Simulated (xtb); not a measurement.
# GFN2-xTB run of C3H4NSe− (SMILES N#CCC[Se-])

Wanted: an optimisation with harmonic vibrations of C3H4NSe−. 

Program for the calculation: xtb 6.7.1.

4 further runs of the same task are left out: 4 set aside as unsound or not needed.

## (1) Starting point

C3H4NSe−: 9 atoms, total charge -1, spin state singlet. As SMILES, `N#CCC[Se-]`. The shape comes from GFN2-xTB, which is rough for such elements, and wasn't checked as a minimum. This is one conformer, not always the lowest. The run starts from this shape.

Bond lengths: N1–C2 1.146 Å, C2–C3 1.433 Å, C3–C4 1.533 Å, C4–Se5 1.956 Å, C3–H6 1.098 Å, C3–H7 1.094 Å, C4–H8 1.091 Å, C4–H9 1.092 Å. Some angles: N1–C2–C3 177.5°, C2–C3–C4 112.1°, C3–C4–Se5 112.7°, C2–C3–H6 107.7°, C2–C3–H7 108.9°, C4–C3–H6 110.2°, C4–C3–H7 109.2°, C3–C4–H8 111.2°, C3–C4–H9 109.6°, Se5–C4–H8 107.9°.

## (2) An optimisation with harmonic vibrations at GFN2-xTB

The input, geom.xyz:

```xyz
9

N      0.830550    -1.463770    -2.015820
C      0.751760    -0.773530    -1.104290
C      0.665230     0.040170     0.072500
C     -0.779260     0.191840     0.563100
Se    -1.656070     1.786930    -0.151660
H      1.282350    -0.430690     0.849170
H      1.075410     1.029690    -0.149180
H     -1.382620    -0.674380     0.286080
H     -0.787340     0.293740     1.650100
```

The run is started by

```
xtb geom.xyz -c -1 --ohess vtight --gfn 2 > out.txt
```

The log of the run:

```text
* xtb version 6.7.1
[...]
          :  # basis functions                  30          :
[...]
          :  # electrons                        28          :
[...]
          :  Hamiltonian                  GFN2-xTB          :
[...]
          :  net charge                         -1          :
          :  unpaired electrons                  0          :
[...]
   *** convergence criteria satisfied after 12 iterations ***
[...]
   *** GEOMETRY OPTIMIZATION CONVERGED AFTER 6 ITERATIONS ***
[...]
   *** convergence criteria satisfied after 3 iterations ***
[...]
         ::                     SUMMARY                     ::
         :::::::::::::::::::::::::::::::::::::::::::::::::::::
         :: total energy             -14.768112367110 Eh    ::
         :: gradient norm              0.000087911478 Eh/a0 ::
         :: HOMO-LUMO gap              2.960733161973 eV    ::
         ::.................................................::
         :: SCC energy               -14.977941556078 Eh    ::
         :: -> isotropic ES            0.113398307192 Eh    ::
         :: -> anisotropic ES          0.002865777104 Eh    ::
         :: -> anisotropic XC          0.020467636780 Eh    ::
         :: -> dispersion             -0.005903017816 Eh    ::
         :: repulsion energy           0.209829188968 Eh    ::
         :: add. restraining           0.000000000000 Eh    ::
         :: total charge              -1.000000000000 e     ::
         :::::::::::::::::::::::::::::::::::::::::::::::::::::
[...]
        14        2.0000           -0.1927109              -5.2439 (HOMO)
        15                         -0.0839058              -2.2832 (LUMO)
[...]
     #   Z          covCN         q      C6AA      α(0)
     1   7 N        0.911    -0.289    27.445     7.577
     2   6 C        1.897     0.128    27.975     8.542
     3   6 C        3.829    -0.034    21.167     6.546
     4   6 C        3.797     0.104    18.877     6.186
     5  34 Se       0.995    -1.016   262.656    28.401
     6   1 H        0.923     0.022     2.703     2.571
     7   1 H        0.924     0.079     1.992     2.207
     8   1 H        0.925     0.003     3.005     2.711
     9   1 H        0.925     0.003     3.006     2.711
[...]
     #   Z sym  total        # sym  WBO       # sym  WBO       # sym  WBO
 ---------------------------------------------------------------------------
     1   7 N    2.987 --     2 C    2.819
     2   6 C    3.938 --     1 N    2.819     3 C    1.069
     3   6 C    3.994 --     2 C    1.069     4 C    0.975     6 H    0.944
                             7 H    0.942
     4   6 C    3.984 --     5 Se   1.000     8 H    0.983     9 H    0.980
                             3 C    0.975
     5  34 Se   1.041 --     4 C    1.000
     6   1 H    1.000 --     3 C    0.944
     7   1 H    0.994 --     3 C    0.942
     8   1 H    1.000 --     4 C    0.983
     9   1 H    1.000 --     4 C    0.980
 ---------------------------------------------------------------------------
[...]
molecular dipole:
                 x           y           z       tot (Debye)
 q only:        2.908      -2.651       1.251
   full:        3.158      -2.886       1.820      11.816
molecular quadrupole (traceless):
[...]
 projected vibrational frequencies (cm⁻¹)
eigval :       -0.00    -0.00     0.00     0.00     0.00     0.00
eigval :       26.38   185.28   269.35   369.32   527.73   557.00
eigval :      810.76   904.81   965.23  1051.20  1115.85  1164.70
eigval :     1240.13  1292.98  1415.87  1454.13  2393.90  2892.09
eigval :     2943.98  2955.84  2963.75
 reduced masses (amu)
   1: 51.43   2: 56.83   3: 21.91   4: 59.17   5: 30.70   6: 14.49   7: 23.72   8: 13.57
   9: 20.66  10:  9.71  11: 13.02  12: 16.94  13:  6.30  14:  6.69  15:  9.15  16:  9.38
[...]
         ::                  THERMODYNAMIC                  ::
         :::::::::::::::::::::::::::::::::::::::::::::::::::::
         :: total free energy         -14.736314640336 Eh   ::
         ::.................................................::
         :: total energy              -14.768112367109 Eh   ::
         :: zero point energy           0.062650160410 Eh   ::
         :: G(RRHO) w/o ZPVE           -0.030852433636 Eh   ::
         :: G(RRHO) contrib.            0.031797726774 Eh   ::
         :::::::::::::::::::::::::::::::::::::::::::::::::::::
[...]
          | TOTAL ENERGY              -14.768112367109 Eh   |
          | TOTAL ENTHALPY            -14.698743556042 Eh   |
          | TOTAL FREE ENERGY         -14.736314640336 Eh   |
          | GRADIENT NORM               0.000088200916 Eh/α |
[...]
```

Standard error:

```text
normal termination of xtb
```

It also wrote vibspectrum:

```text
$vibrational spectrum
#  mode     symmetry     wave number   IR intensity    selection rules
#                         cm**(-1)      (km*mol⁻¹)        IR
     1                      -0.00         0.00000          -
     2                      -0.00         0.00000          -
     3                       0.00         0.00000          -
     4                       0.00         0.00000          -
     5                       0.00         0.00000          -
     6                       0.00         0.00000          -
     7        a             26.38         7.11161         YES
     8        a            185.28         2.71280         YES
     9        a            269.35         9.59751         YES
    10        a            369.32         4.34752         YES
    11        a            527.73         7.04595         YES
    12        a            557.00        14.69859         YES
    13        a            810.76         3.60185         YES
    14        a            904.81         6.97706         YES
    15        a            965.23         2.44218         YES
    16        a           1051.20        20.62286         YES
    17        a           1115.85         3.82577         YES
    18        a           1164.70         1.95129         YES
    19        a           1240.13       108.77994         YES
    20        a           1292.98        10.37946         YES
    21        a           1415.87         6.49977         YES
    22        a           1454.13         2.78477         YES
    23        a           2393.90       293.21312         YES
    24        a           2892.09        50.97246         YES
    25        a           2943.98        56.03711         YES
    26        a           2955.84        13.69323         YES
    27        a           2963.75        46.81519         YES
$end
```

It also wrote xtbopt.xyz:

```text
9
 energy: -14.768112367110 gnorm: 0.000087911478 xtb: 6.7.1
N            0.83308409113301       -1.46384295396128       -2.01593344978659
C            0.75121852902313       -0.77470282069278       -1.10391731238215
C            0.66478786743927        0.03997025966019        0.07224627179472
C           -0.77933046722013        0.19189661819646        0.56363979236750
Se          -1.65506598531165        1.78728703535680       -0.14980435346076
H            1.28258247237146       -0.42965290904983        0.84901592120235
H            1.07425272337921        1.02909592419070       -0.15140191885879
H           -1.38398521016675       -0.67308366980380        0.28558117824914
H           -0.78753402064753        0.29303251605119        1.65057387083969
```

Wall time 0.22 s (1 thread of Intel Xeon Platinum 8488C (Sapphire Rapids), shared host).

## (3) Outcome

Level: GFN2-xTB.

| quantity | value |
| --- | --- |
| total energy at the end | -14.76811 Eh |
| HOMO energy | -5.24 eV |
| LUMO energy | -2.28 eV |
| HOMO–LUMO gap | 2.96 eV |
| dispersion energy | -15.50 kJ/mol |
| mean polarisability (D4 model) | 67.5 bohr³ |
| lowest harmonic wavenumber | 26 cm⁻¹ |
| highest harmonic wavenumber | 2964 cm⁻¹ |
| zero-point energy | 164.5 kJ/mol |

What this shows: At the final geometry: Bond lengths: N1–C2 1.146 Å, C2–C3 1.433 Å, C3–C4 1.533 Å, C4–Se5 1.955 Å, C3–H6 1.098 Å, C3–H7 1.094 Å, C4–H8 1.091 Å, C4–H9 1.092 Å. Some angles: N1–C2–C3 177.6°, C2–C3–C4 112.1°, C3–C4–Se5 112.7°, C2–C3–H6 107.7°, C2–C3–H7 108.9°, C4–C3–H6 110.2°, C4–C3–H7 109.2°, C3–C4–H8 111.2°, C3–C4–H9 109.6°, Se5–C4–H8 107.8°. All 21 modes are real, though the softest (26 cm⁻¹) is within numerical noise. Mulliken charges run from -1.02 on Se5 to +0.13 on C2.
